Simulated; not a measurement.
**LuH3: further runs on the relaxed cell**

The task, for LuH3: relax it again with other functionals.

Computed with an electronic-structure code (DFT PBE, scalar-relativistic, plane waves, PAW, unless a step's input says otherwise).

### Step 1. The structure to begin with

Symmetry: Fm-3m, No. 225, cubic system. Conventional cell: a = 5.007 Å, b = 5.007 Å, c = 5.007 Å, α = 90.00°, β = 90.00°, γ = 90.00°. Lu (site symmetry m-3m) has 8 H at 2.17 Å as nearest neighbours. Around H (site symmetry -43m) lie 4 Lu at 2.17 Å and 4 H at 2.17 Å. Around H (site symmetry m-3m) lie 8 H at 2.17 Å.

As a file:

```cif
data_structure
_symmetry_space_group_name_H-M 'Fm-3m'
_symmetry_Int_Tables_number 225
_cell_length_a 5.0072
_cell_length_b 5.0072
_cell_length_c 5.0072
_cell_angle_alpha 90.000
_cell_angle_beta 90.000
_cell_angle_gamma 90.000
_cell_volume 125.54
loop_
_atom_site_label
_atom_site_type_symbol
_atom_site_symmetry_multiplicity
_atom_site_Wyckoff_symbol
_atom_site_fract_x
_atom_site_fract_y
_atom_site_fract_z
_atom_site_occupancy
Lu1 Lu 4 a 0.00000 0.00000 0.00000 1
H1 H 8 c 0.25000 0.25000 0.75000 1
H2 H 4 b 0.50000 0.00000 0.00000 1
```

This cell was relaxed beforehand with the same method: volume 7.85 Å³/atom, gap on the mesh none (metal).

### Step 2. The cell under PBEsol

Input file input.yaml:

```yaml
crystal:
  lattice:
    - [0.0, 2.5035825193, 2.5035825193]
    - [2.5035825193, 0.0, 2.5035825193]
    - [2.5035825193, 2.5035825193, 0.0]
  atoms:
    - { symbol: Lu, position: [0.0, 0.0, 0.0] }
    - { symbol: H, position: [0.75, 0.75, 0.75] }
    - { symbol: H, position: [0.25, 0.25, 0.25] }
    - { symbol: H, position: [0.5, 0.5, 0.5] }
basis:
  ecutwfc: 420
kpoints:
  mp_grid: { grid: [14, 14, 14] }
hamiltonian:
  xc: pbesol
scf:
  occupations: { method: gaussian, width: 0.1 }
output:
  forces: true
  stress: true
  eigenvalues: true
  write_density: true
  write_potential: true
  elf: true
  volumetric_format: npy
relax:
  adjacent_minimum: "off"
  f_tol: 0.005
  max_steps: 50
  cell: { stress_tol: 0.05 }
```

Run with:

```console
$ dft run input.yaml --threads 1 --pin off --max-ram 2560MiB --backend cpu --events-out ev --progress --plain --runs-dir out
```

Output:

```text
Warning: RAYON_NUM_THREADS=1 ignored (pool sized by the plan → 1); use --threads N
Engine: dft, x86_64-unknown-linux-gnu
Pseudopotentials: kind: paw
Pseudopotential: Lu, paw, valence charge 25, recommended cutoff 420 eV (normal), Lu.paw
Pseudopotential: H, paw, valence charge 1, recommended cutoff 420 eV (normal), H.paw
Functional definition: PBEsol
  exchange = pbesol_x
  correlation = pbesol_c
Crystal: 4 atoms, lattice volume = 31.385 Å³
Basis set: ecut = 420 eV, 609 PW (Γ), exchange–correlation on 48×48×48 points (8 copies of the dense FFT grid, shifted against one another)
Bands: 18, of which v1, the nominal top of the filled ones, is band 14 counted from 1 (13 counted from 0)
Symmetry: 48 space group operations
Space group: Fm-3m (ITA 225), of the structure as read, at distance tolerance 3.2e-5 Å
k-points: 104 of 2744
Non-local potential: Lu, projectors of the file, l = 0: 3, l = 1: 2, l = 2: 2, l = 3: 3
Non-local potential: H, projectors of the file, l = 0: 2, l = 1: 1
PAW form: soft (Blöchl's): semilocal exchange-correlation on the pseudo side does not see the compensation charge
PAW frozen core: Lu, regenerated for the run's functional, and the local potential with it (the file was generated under x = pbe(κ = 0.804, μ = 0.2195149727645171), c = pbe(β = 0.06672455060314922))
PAW one-centre angular grid: Lu, 590 points (default); XC on 64 Gauss nodes
PAW one-centre angular grid: H, 110 points (default); XC on 64 Gauss nodes
Initial density: superposition of atomic densities (neutral atoms: chi_scale 0, normalization atom), corrected by the library's trained network
Initial wavefunctions: pseudopotential atomic-orbital guess
Functional: x = pbesol(κ = 0.804, μ = 0.12345679012345678), c = pbesol(β = 0.046)
SCF iter   1: F=—  HF=-14660.657279 eV  |F-HF|=—  |Δ(HF+E_count)|=         —  Δρ=1.01e-2  dr2=2.45e-2  ethr=1.77e-3  ⟨swp⟩=5.2  Hψ=10643  notcnv=0
preconditioner: auto → Kerker (q_TF=auto, 2.677 Å⁻¹)  [metal: Δε(μ)=0.015 eV  Ē_g=14.003 eV  σ=0.100 eV  W_gap=0.09  n_scr=14 (ndim 8)  ℏωp=33.8 eV  f_vac=0.000  D(μ)=0.53/eV (n_scr^D=0)]
SCF iter   2: F=—  HF=-14660.649620 eV  |F-HF|=—  |Δ(HF+E_count)|=   7.66e-3  Δρ=5.32e-3  dr2=7.37e-3  ethr=8.74e-5  ⟨swp⟩=2.0  Hψ=4073  notcnv=0
SCF iter   3: F=—  HF=-14660.647446 eV  |F-HF|=—  |Δ(HF+E_count)|=   2.17e-3  Δρ=5.69e-4  dr2=4.19e-5  ethr=2.63e-5  ⟨swp⟩=2.0  Hψ=2863  notcnv=0
SCF iter   4: F=—  HF=-14660.647489 eV  |F-HF|=—  |Δ(HF+E_count)|=   4.28e-5  Δρ=2.28e-4  dr2=1.08e-5  ethr=1.50e-7  ⟨swp⟩=3.0  Hψ=4337  notcnv=0
SCF iter   5: F=—  HF=-14660.647478 eV  |F-HF|=—  |Δ(HF+E_count)|=   1.10e-5  Δρ=1.49e-4  dr2=3.98e-6  ethr=3.86e-8  ⟨swp⟩=3.0  Hψ=4118  notcnv=0
SCF iter   6: F=—  HF=-14660.647474 eV  |F-HF|=—  |Δ(HF+E_count)|=   4.19e-6  Δρ=3.16e-5  dr2=1.90e-7  ethr=1.42e-8  ⟨swp⟩=2.8  Hψ=3943  notcnv=0
SCF iter   7: F=—  HF=-14660.647474 eV  |F-HF|=—  |Δ(HF+E_count)|=   1.08e-7  Δρ=6.55e-6  dr2=8.66e-9  ethr=3.57e-10  ⟨swp⟩=14.3  Hψ=21314  notcnv=0
SCF iter   8: F=-14660.647474 eV  HF=-14660.647474 eV  |F-HF|=5.31e-10  |Δ(HF+E_count)|=   1.90e-8  Δρ=1.95e-6  dr2=5.76e-10  ethr=3.09e-11  ⟨swp⟩=10.7  Hψ=15143  notcnv=0
SCF 1 converged in 8 iterations: F = -14660.647474 eV  dr2 = 5.76e-10
relax step   1: F+E_penalty+E_count = -14660.64747382 eV  Δ(F+E_penalty+E_count) = +0.000e0 eV  max|allowed force component| = 2.891e-19 eV/Å  Δτ_max = 0.0000 Å  P = -4.367 GPa  Ω = 31.385 Å³  (8 SCF iters, dr2 threshold 1.00e-7 eV, accepted)
Crystal: 4 atoms, lattice volume = 28.058 Å³
Basis set: ecut = 420 eV, 537 PW (Γ), exchange–correlation on 48×48×48 points (8 copies of the dense FFT grid, shifted against one another)
Initial density: handed on by an earlier stage of this run
Initial wavefunctions: those handed on with the density
iter 1 solved again at ethr=1.35e-4 eV; its pass at ethr=3.10e-3 eV (dr2=3.78e-2 eV) is discarded
SCF iter   1: F=—  HF=-14660.631165 eV  |F-HF|=—  |Δ(HF+E_count)|=         —  Δρ=1.36e-2  dr2=3.74e-2  ethr=1.35e-4  ⟨swp⟩=2.0  Hψ=15465  notcnv=0
preconditioner: auto → Kerker (q_TF=auto, 2.727 Å⁻¹)  [metal: Δε(μ)=0.008 eV  Ē_g=14.081 eV  σ=0.100 eV  W_gap=0.04  n_scr=14 (ndim 8)  ℏωp=35.7 eV  f_vac=0.000  D(μ)=0.46/eV (n_scr^D=0)]
SCF iter   2: F=—  HF=-14660.621971 eV  |F-HF|=—  |Δ(HF+E_count)|=   9.19e-3  Δρ=5.20e-3  dr2=6.12e-3  ethr=1.34e-4  ⟨swp⟩=4.0  Hψ=5035  notcnv=0
SCF iter   3: F=—  HF=-14660.618168 eV  |F-HF|=—  |Δ(HF+E_count)|=   3.80e-3  Δρ=4.52e-3  dr2=4.76e-3  ethr=2.19e-5  ⟨swp⟩=3.0  Hψ=4949  notcnv=0
SCF iter   4: F=—  HF=-14660.616412 eV  |F-HF|=—  |Δ(HF+E_count)|=   1.76e-3  Δρ=9.85e-4  dr2=1.65e-4  ethr=1.70e-5  ⟨swp⟩=2.7  Hψ=3687  notcnv=0
SCF iter   5: F=—  HF=-14660.616479 eV  |F-HF|=—  |Δ(HF+E_count)|=   6.73e-5  Δρ=5.93e-4  dr2=4.22e-5  ethr=5.89e-7  ⟨swp⟩=3.5  Hψ=4167  notcnv=0
SCF iter   6: F=—  HF=-14660.616547 eV  |F-HF|=—  |Δ(HF+E_count)|=   6.75e-5  Δρ=1.80e-4  dr2=4.62e-6  ethr=1.51e-7  ⟨swp⟩=2.5  Hψ=3341  notcnv=0
SCF iter   7: F=—  HF=-14660.616553 eV  |F-HF|=—  |Δ(HF+E_count)|=   6.18e-6  Δρ=3.44e-5  dr2=1.74e-7  ethr=1.43e-9  ⟨swp⟩=12.2  Hψ=21936  notcnv=0
SCF iter   8: F=-14660.616553 eV  HF=-14660.616553 eV  |F-HF|=2.38e-10  |Δ(HF+E_count)|=   1.03e-7  Δρ=4.34e-6  dr2=2.61e-9  ethr=6.23e-10  ⟨swp⟩=11.2  Hψ=16484  notcnv=0
SCF 2 converged in 8 iterations: F = -14660.616553 eV  dr2 = 2.61e-9
  Residual-converged pass: ⟨swp⟩=1.0  Hψ=2289  notcnv=0  max |occ|·‖R‖ = 7.0e-9 eV (tolerance 1.0e-8 eV)  dr2=2.61e-9  dr2_onsite=7.93e-9  max |Δocc| = 1.6e-11
relax step   2: F+E_penalty+E_count = -14660.61655285 eV  Δ(F+E_penalty+E_count) = +3.092e-2 eV  max|allowed force component| = 2.349e-18 eV/Å  Δτ_max = 0.0000 Å  P = +8.967 GPa  Ω = 28.058 Å³  energy of the carried Pulay correction = +4.825e-3 eV  (8 SCF iters, dr2 threshold 4.00e-7 eV, rejected (line search))
Crystal: 4 atoms, lattice volume = 30.212 Å³
iter 1 solved again at ethr=7.21e-5 eV; its pass at ethr=3.10e-3 eV (dr2=2.02e-2 eV) is discarded
SCF iter   1: F=—  HF=-14660.674701 eV  |F-HF|=—  |Δ(HF+E_count)|=         —  Δρ=9.27e-3  dr2=1.98e-2  ethr=7.21e-5  ⟨swp⟩=2.0  Hψ=14457  notcnv=0
preconditioner: auto → Kerker (q_TF=auto, 2.694 Å⁻¹)  [metal: Δε(μ)=0.015 eV  Ē_g=14.227 eV  σ=0.100 eV  W_gap=0.08  n_scr=14 (ndim 8)  ℏωp=34.4 eV  f_vac=0.000  D(μ)=0.49/eV (n_scr^D=0)]
SCF iter   2: F=—  HF=-14660.669902 eV  |F-HF|=—  |Δ(HF+E_count)|=   4.80e-3  Δρ=3.57e-3  dr2=3.36e-3  ethr=7.05e-5  ⟨swp⟩=3.5  Hψ=4247  notcnv=0
SCF iter   3: F=—  HF=-14660.667938 eV  |F-HF|=—  |Δ(HF+E_count)|=   1.96e-3  Δρ=2.98e-3  dr2=2.38e-3  ethr=1.20e-5  ⟨swp⟩=2.9  Hψ=4708  notcnv=0
SCF iter   4: F=—  HF=-14660.667047 eV  |F-HF|=—  |Δ(HF+E_count)|=   8.91e-4  Δρ=6.40e-4  dr2=8.24e-5  ethr=8.49e-6  ⟨swp⟩=2.0  Hψ=3335  notcnv=0
SCF iter   5: F=—  HF=-14660.667116 eV  |F-HF|=—  |Δ(HF+E_count)|=   6.88e-5  Δρ=1.94e-4  dr2=7.30e-6  ethr=2.94e-7  ⟨swp⟩=3.2  Hψ=3984  notcnv=0
SCF iter   6: F=—  HF=-14660.667129 eV  |F-HF|=—  |Δ(HF+E_count)|=   1.27e-5  Δρ=5.70e-5  dr2=6.79e-7  ethr=2.61e-8  ⟨swp⟩=2.8  Hψ=3879  notcnv=0
SCF iter   7: F=—  HF=-14660.667129 eV  |F-HF|=—  |Δ(HF+E_count)|=   1.88e-7  Δρ=1.41e-5  dr2=4.21e-8  ethr=2.43e-9  ⟨swp⟩=3.2  Hψ=4189  notcnv=0
SCF iter   8: F=—  HF=-14660.667129 eV  |F-HF|=—  |Δ(HF+E_count)|=  8.62e-10  Δρ=1.73e-6  dr2=4.97e-10  ethr=1.50e-10  ⟨swp⟩=2.4  Hψ=3575  notcnv=0
SCF iter   9: F=-14660.667129 eV  HF=-14660.667129 eV  |F-HF|=1.82e-12  |Δ(HF+E_count)|=  2.86e-10  Δρ=2.55e-7  dr2=9.87e-12  ethr=1.00e-12  ⟨swp⟩=7.9  Hψ=15161  notcnv=0
SCF 3 converged in 9 iterations: F = -14660.667129 eV  dr2 = 9.87e-12
relax step   3: F+E_penalty+E_count = -14660.66712883 eV  Δ(F+E_penalty+E_count) = -1.966e-2 eV  max|allowed force component| = 3.722e-18 eV/Å  Δτ_max = 0.0000 Å  P = -0.434 GPa  Ω = 30.212 Å³  energy of the carried Pulay correction = +1.642e-3 eV  (9 SCF iters, accepted)
Crystal: 4 atoms, lattice volume = 30.096 Å³
iter 1 solved again at ethr=2.57e-7 eV; its pass at ethr=3.10e-3 eV (dr2=7.18e-5 eV) is discarded
SCF iter   1: F=—  HF=-14660.667466 eV  |F-HF|=—  |Δ(HF+E_count)|=         —  Δρ=4.51e-4  dr2=4.54e-5  ethr=2.57e-7  ⟨swp⟩=3.1  Hψ=12811  notcnv=0
preconditioner: auto → Kerker (q_TF=auto, 2.696 Å⁻¹)  [metal: Δε(μ)=0.015 eV  Ē_g=14.087 eV  σ=0.100 eV  W_gap=0.08  n_scr=14 (ndim 8)  ℏωp=34.5 eV  f_vac=0.000  D(μ)=0.48/eV (n_scr^D=0)]
SCF iter   2: F=—  HF=-14660.667459 eV  |F-HF|=—  |Δ(HF+E_count)|=   7.11e-6  Δρ=1.78e-4  dr2=8.14e-6  ethr=1.62e-7  ⟨swp⟩=2.9  Hψ=3831  notcnv=0
SCF iter   3: F=—  HF=-14660.667455 eV  |F-HF|=—  |Δ(HF+E_count)|=   4.21e-6  Δρ=1.45e-4  dr2=5.42e-6  ethr=2.91e-8  ⟨swp⟩=2.8  Hψ=3981  notcnv=0
SCF iter   4: F=-14660.667453 eV  HF=-14660.667453 eV  |F-HF|=1.35e-7  |Δ(HF+E_count)|=   2.11e-6  Δρ=3.11e-5  dr2=1.92e-7  ethr=1.43e-9  ⟨swp⟩=12.8  Hψ=21964  notcnv=0
SCF 4 converged in 4 iterations: F = -14660.667453 eV  dr2 = 1.92e-7
  Residual-converged pass: ⟨swp⟩=1.0  Hψ=2290  notcnv=0  max |occ|·‖R‖ = 7.0e-9 eV (tolerance 1.0e-8 eV)  dr2=1.92e-7  dr2_onsite=3.48e-7  max |Δocc| = 2.7e-11
relax step   4: F+E_penalty+E_count = -14660.66745320 eV  Δ(F+E_penalty+E_count) = -3.244e-4 eV  max|allowed force component| = 3.180e-18 eV/Å  Δτ_max = 0.0000 Å  P = -0.007 GPa  Ω = 30.096 Å³  energy of the carried Pulay correction = +1.807e-3 eV  (4 SCF iters, dr2 threshold 4.00e-7 eV, accepted)
Initial wavefunctions: pseudopotential atomic-orbital guess (no wavefunctions were taken with the density)
iter 1 solved again at ethr=8.75e-9 eV; its pass at ethr=3.10e-3 eV (dr2=2.45e-6 eV) is discarded
SCF iter   1: F=—  HF=-14660.665765 eV  |F-HF|=—  |Δ(HF+E_count)|=         —  Δρ=1.44e-4  dr2=7.78e-7  ethr=8.75e-9  ⟨swp⟩=6.0  Hψ=20241  notcnv=0
preconditioner: auto → Kerker (q_TF=auto, 2.696 Å⁻¹)  [metal: Δε(μ)=0.015 eV  Ē_g=14.094 eV  σ=0.100 eV  W_gap=0.08  n_scr=14 (ndim 8)  ℏωp=34.5 eV  f_vac=0.000  D(μ)=0.48/eV (n_scr^D=0)]
SCF iter   2: F=—  HF=-14660.665771 eV  |F-HF|=—  |Δ(HF+E_count)|=   5.61e-6  Δρ=7.92e-5  dr2=2.90e-7  ethr=2.78e-9  ⟨swp⟩=2.7  Hψ=3812  notcnv=0
SCF iter   3: F=—  HF=-14660.665771 eV  |F-HF|=—  |Δ(HF+E_count)|=   3.69e-7  Δρ=4.79e-5  dr2=1.12e-7  ethr=1.04e-9  ⟨swp⟩=2.4  Hψ=3753  notcnv=0
SCF iter   4: F=—  HF=-14660.665771 eV  |F-HF|=—  |Δ(HF+E_count)|=   2.05e-7  Δρ=8.72e-6  dr2=1.06e-8  ethr=4.00e-10  ⟨swp⟩=2.0  Hψ=3324  notcnv=0
SCF iter   5: F=—  HF=-14660.665771 eV  |F-HF|=—  |Δ(HF+E_count)|=   1.45e-9  Δρ=1.46e-6  dr2=4.28e-10  ethr=3.80e-11  ⟨swp⟩=2.4  Hψ=3103  notcnv=0
SCF iter   6: F=—  HF=-14660.665771 eV  |F-HF|=—  |Δ(HF+E_count)|=  1.58e-10  Δρ=5.25e-7  dr2=5.35e-11  ethr=1.53e-12  ⟨swp⟩=2.5  Hψ=3379  notcnv=0
SCF iter   7: F=-14660.665771 eV  HF=-14660.665771 eV  |F-HF|=1.82e-12  |Δ(HF+E_count)|=  9.09e-12  Δρ=8.48e-8  dr2=1.74e-12  ethr=1.00e-12  ⟨swp⟩=8.3  Hψ=12368  notcnv=0
SCF 5 converged in 7 iterations: F = -14660.665771 eV  dr2 = 1.74e-12
relax step   5: F+E_penalty+E_count = -14660.66577118 eV  Δ(F+E_penalty+E_count) = +1.682e-3 eV  max|allowed force component| = 3.686e-18 eV/Å  Δτ_max = 0.0000 Å  P = -0.040 GPa  Ω = 30.096 Å³  stress off target by 4.02e-2 GPa  SCF on the basis re-selected at this cell (its energy is not comparable with the rows above)  (7 SCF iters)
basis re-selected at this cell: Δ(F+E_penalty+E_count) = +1.682e-3 eV, ΔP = -0.033 GPa vs the last step (what re-selecting the basis moved, of the pressure what is left beyond the Pulay correction that the steps carried, after the strain that the cell walked since its last selection, with what the two solves' SCF thresholds leave and, on support functions, any second-order correction that the steps lacked; it is no measure of the basis error at this ecutwfc). This SCF's stress stands 4.02e-2 GPa from its target on what of the cell is left free (relax.cell.stress_tol is 5.00e-2 GPa) and its largest allowed force component is 3.69e-18 eV/Å (relax.f_tol is 5.00e-3 eV/Å): within both
SCF converged after 7 iterations
Free energy (F): -14660.665771 eV
Harris-Foulkes:  -14660.665771 eV  (|F-HF|=1.82e-12)
Internal energy: -14660.663360 eV  (E = F + TS)
E sigma→0 (E₀):  -14660.664566 eV
Entropy (-TS):   -0.002411 eV (-0.603 meV/atom)
Fermi energy:    15.759420 eV
--- Per-component energies (eV) ---
  E_band       = 40.221585
  E_kinetic    = 464.583218
  E_local      = -6550.611956  (includes V_loc(G=0)·N_el)
  E_nonlocal   = 584.132125
  E_hartree    = 2744.925898
  E_xc         = -246.257618
  E_vxc        = -296.421004  (∫ρ·V_xc dr)
  E_paw        = -7255.984184  (= ΣΔE_a)
  E_vpaw       = 348.690905  (= ΣTr[D̂ρ^β])
  E_aug_tail   = -0.003416  (compensation charges beyond the density's cutoff)
  E_ewald      = -4402.639593
  E_core_change = 1.192168  (= ΣΔE_core)
  E_smearing   = -0.002411  (= −TS)
  E_closure    = 0.000000  (closes the sum)
  Σ components = -14660.665771   (vs F -14660.665771, Δ=0.00e0)
--- Forces (eV/Å), atoms counted from 1 ---
  atom   1  Lu     0.00000000     0.00000000     0.00000000
  atom   2  H     -0.00000000    -0.00000000    -0.00000000
  atom   3  H      0.00000000     0.00000000     0.00000000
  atom   4  H      0.00000000    -0.00000000    -0.00000000
  max |Σ_I F_I| component: 7.23e-19 eV/Å
--- Stress (GPa, compression-positive) ---
       -0.040181      -0.000000      -0.000000
       -0.000000      -0.040181      -0.000000
       -0.000000      -0.000000      -0.040181
  P = ⅓ Tr σ = -0.0402 GPa (-0.402 kbar)
--- Band table (eV; the first three rows and the last of 104) ---
  k-point 0: bands = ["-41.3956", "-11.9131", "-11.9131", "-11.9131", "3.8504", "9.4361", "9.7844", "9.7844", "9.7844", "9.8770", "9.8770", "9.8770", "14.2668", "15.8560", "15.8560", "15.8560", "17.0632", "18.7904"]
  k-point 1: bands = ["-41.3942", "-11.9433", "-11.9165", "-11.9165", "3.9825", "9.4331", "9.7788", "9.7871", "9.7871", "9.8722", "9.8722", "9.8772", "13.5791", "15.9261", "15.9261", "16.5923", "16.9696", "18.6655"]
  k-point 2: bands = ["-41.3901", "-12.0266", "-11.9260", "-11.9260", "4.3648", "9.4236", "9.7630", "9.7945", "9.7945", "9.8593", "9.8593", "9.8776", "12.5801", "16.0882", "16.0882", "16.2664", "18.2813", "18.4259"]
  k-point 103: bands = ["-41.3566", "-12.3183", "-12.2389", "-12.1069", "9.2467", "9.2843", "9.3753", "9.7837", "9.7991", "9.8006", "9.8400", "9.9633", "10.0257", "10.2040", "16.0058", "20.9322", "21.0891", "21.1364"]
--- Relaxed structure (4 steps of the walk, 3 accepted, 1 SCFs on fresh bases) ---
  F+E_penalty+E_count = -14660.66577118 eV   max|allowed force component| = 3.686e-18 eV/Å   (the final SCF, on the basis selected at the relaxed cell)
  cell:  # Å, volume = 30.0962 Å³
    - [3.184607738170262e-35, 2.4688442383031064, 2.4688442383031064]
    - [2.4688442383031064, 2.101840941808379e-34, 2.4688442383031064]
    - [2.4688442383031064, 2.4688442383031064, 7.643058049343385e-35]
  atoms:
    - { symbol: Lu, position: [-2.733194967988098e-35, 1.608721941573158e-35, 3.297801114713163e-36] }
    - { symbol: H, position: [0.75, 0.75, 0.75] }
    - { symbol: H, position: [0.25, 0.25, 0.25] }
    - { symbol: H, position: [0.5, 0.5, 0.5] }
```

Run time: 12 s. Hardware: 1 thread of Intel Xeon 6975P-C (Granite Rapids), shared host; peak memory 0.4 GiB.

Step by step:

```csv
step,energy from step 1 (eV/cell),largest force component (eV/Å),pressure (GPa),volume (Å³)
1,0.0000,0.0000,-4.37,31.38
2,0.0309,0.0000,8.97,28.06
3,-0.0197,0.0000,-0.43,30.21
4,-0.0200,0.0000,-0.01,30.10
5,-0.0183,0.0000,-0.04,30.10
```

Step 1 is the start. Step 5 repeats the geometry before it on a plane-wave basis chosen anew for that cell, so its energy need not be comparable with the rows above. Step 2 was tried and not accepted.

Lengths and angles in the start's conventional setting:

|  | before | after | change |
| --- | --- | --- | --- |
| a (Å) | 5.007 | 4.938 | -1.4 % |
| b (Å) | 5.007 | 4.938 | -1.4 % |
| c (Å) | 5.007 | 4.938 | -1.4 % |
| volume (Å³/atom) | 7.85 | 7.52 | -4.1 % |
| shortest distance (Å) | 2.168 | 2.138 | -1.4 % |
| space group (0.01 Å) | Fm-3m | Fm-3m | same |

The run keeps the 48 symmetry operations of the start, so it could not have lowered the symmetry.

The maps below are laid out on this run's own conventional cell (a, b, c = 4.938, 4.938, 4.938 Å).

Density in a lattice plane of the grid's cell (edges 4.94 and 4.94 Å, at 0.000 of the third edge), which holds Lu and H.

Values in e/Å³, 12 rows by 12 columns:
```
18.18  7.73  1.03  0.19  0.18  0.36  0.61  0.36  0.18  0.19  1.03  7.74
 1.93  1.03  0.30  0.15  0.14  0.18  0.21  0.18  0.14  0.15  0.29  1.03
 0.23  0.19  0.15  0.14  0.15  0.19  0.23  0.19  0.15  0.14  0.15  0.19
 0.21  0.18  0.14  0.15  0.30  1.03  1.93  1.03  0.29  0.15  0.14  0.18
 0.61  0.36  0.18  0.19  1.03  7.73 18.18  7.74  1.03  0.19  0.18  0.36
 1.68  0.61  0.21  0.23  1.93 18.18 47.41 18.18  1.93  0.23  0.21  0.61
 0.61  0.36  0.18  0.19  1.03  7.74 18.18  7.73  1.03  0.19  0.18  0.36
 0.21  0.18  0.14  0.15  0.29  1.03  1.93  1.03  0.30  0.15  0.14  0.18
 0.23  0.19  0.15  0.14  0.15  0.19  0.23  0.19  0.15  0.14  0.15  0.19
 1.93  1.03  0.29  0.15  0.14  0.18  0.21  0.18  0.14  0.15  0.30  1.03
18.18  7.74  1.03  0.19  0.18  0.36  0.61  0.36  0.18  0.19  1.03  7.73
47.41 18.18  1.93  0.23  0.21  0.61  1.68  0.61  0.21  0.23  1.93 18.18
```
Columns run along the first of these edges and rows up along the second, over one cell in 12 and 12 even steps from the bottom left corner. Atoms in the plane (fractional): Lu at (0.00, 0.00), Lu at (0.50, 0.50), H at (0.00, 0.50), H at (0.50, 0.00).

ELF in the same plane.

Ten even steps from ' ' (0.08) to '@' (1.00):
```
%%%%%%##++..    --##@@@@@@@@@@##--    ..++##%%%%
%%%%##**--      ::++##@@@@@@##++::      --**##%%
##**++--        ..::==++**++==::..        --++**
::::..                ......                ..::
                                                
....                ..::::::..                ..
**++==::..        --++**##**++--        ..::==++
@@@@##++::      --**##%%%%%%##**--      ::++##@@
@@@@@@##--    ..++##%%%%%%%%%%##++..    --##@@@@
@@@@@@%%==    ::++%%%%%%##%%%%%%++::    ==%%@@@@
@@@@@@##--    ..++##%%%%%%%%%%##++..    --##@@@@
@@@@##++::      --**##%%%%%%##**--      ::++##@@
**++==::..        --++**##**++--        ..::==++
....                ..::::::..                ..
                                                
::::..                ......                ..::
##**++--        ..::==++**++==::..        --++**
%%%%##**--      ::++##@@@@@@##++::      --**##%%
%%%%%%##++..    --##@@@@@@@@@@##--    ..++##%%%%
##%%%%%%++::    ==%%@@@@@@@@@@%%==    ::++%%%%%%
```
Columns run along the first of these edges and rows up along the second, over one cell in 24 and 20 even steps from the bottom left corner. Atoms in the plane (fractional): Lu at (0.00, 0.00), Lu at (0.50, 0.50), H at (0.00, 0.50), H at (0.50, 0.00).

Both are smooth fields of the valence electrons: close to the nuclei they are not physical.

Maxima of ELF outside the ion cores: 1.00 at H.

(Continued in part 2 of 4.)
